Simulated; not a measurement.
# Mg3VO4: the cost of one run

Method: DFT PBE, scalar-relativistic, plane waves, PAW.

### Step 1. The starting structure

It takes space group Pm-3m (No. 221, cubic). The conventional cell has a = 4.309 Å, b = 4.309 Å, c = 4.309 Å, α = 90.00°, β = 90.00°, γ = 90.00°. Around Mg (site symmetry 4/mmm) lie 6 O at 2.15 Å. V (site symmetry m-3m) has 6 O at 2.15 Å as nearest neighbours. O (site symmetry 4/mmm) has 4 Mg at 2.15 Å and 2 V at 2.15 Å as nearest neighbours. O (site symmetry m-3m) has 6 Mg at 2.15 Å as nearest neighbours.

Coordinates:

```
Mg V O
1.0
     4.30911    0.00000    0.00000
     0.00000    4.30911    0.00000
     0.00000    0.00000    4.30911
Mg V O
3 1 4
Direct
  0.00000 0.50000 0.50000
  0.50000 0.00000 0.50000
  0.50000 0.50000 0.00000
  0.00000 0.00000 0.00000
  0.50000 0.00000 0.00000
  0.50000 0.50000 0.50000
  0.00000 0.00000 0.50000
  0.00000 0.50000 0.00000
```

The structure comes from the Materials Project (structure only).

### Step 2. A distortion that keeps the symmetry

The change: strain xx, yy, zz, yz, xz, xy = -3.7, -3.7, -3.7, +0.0, +0.0, +0.0 %.

File input.yaml:

```yaml
crystal:
  lattice:
    - [4.1511793459, 0.0, 0.0]
    - [0.0, 4.1511793459, 0.0]
    - [0.0, 0.0, 4.1511793459]
  atoms:
    - { symbol: Mg, position: [0.0, 0.5, 0.5] }
    - { symbol: Mg, position: [0.5, 0.0, 0.5] }
    - { symbol: Mg, position: [0.5, 0.5, 0.0] }
    - { symbol: V, position: [0.0, 0.0, 0.0], spin: 2.39 }
    - { symbol: O, position: [0.5, 0.0, 0.0] }
    - { symbol: O, position: [0.5, 0.5, 0.5] }
    - { symbol: O, position: [0.0, 0.0, 0.5] }
    - { symbol: O, position: [0.0, 0.5, 0.0] }
basis:
  ecutwfc: 420
kpoints:
  mp_grid: { grid: [8, 8, 8] }
hamiltonian:
  xc: pbe
scf:
  occupations: { method: gaussian, width: 0.1 }
output:
  forces: true
  stress: true
  eigenvalues: true
  populations: true
magnetization:
  spin_polarized: true
```

Command:

```console
> dft run input.yaml --threads 1 --pin off --max-ram 2560MiB --backend cpu --events-out ev --progress --plain --runs-dir out
```

Q: Estimate wall time and peak memory on 1 thread of Intel Xeon Platinum 8488C (Sapphire Rapids), shared host.

About 11 s, with a peak of 0.51 GiB.
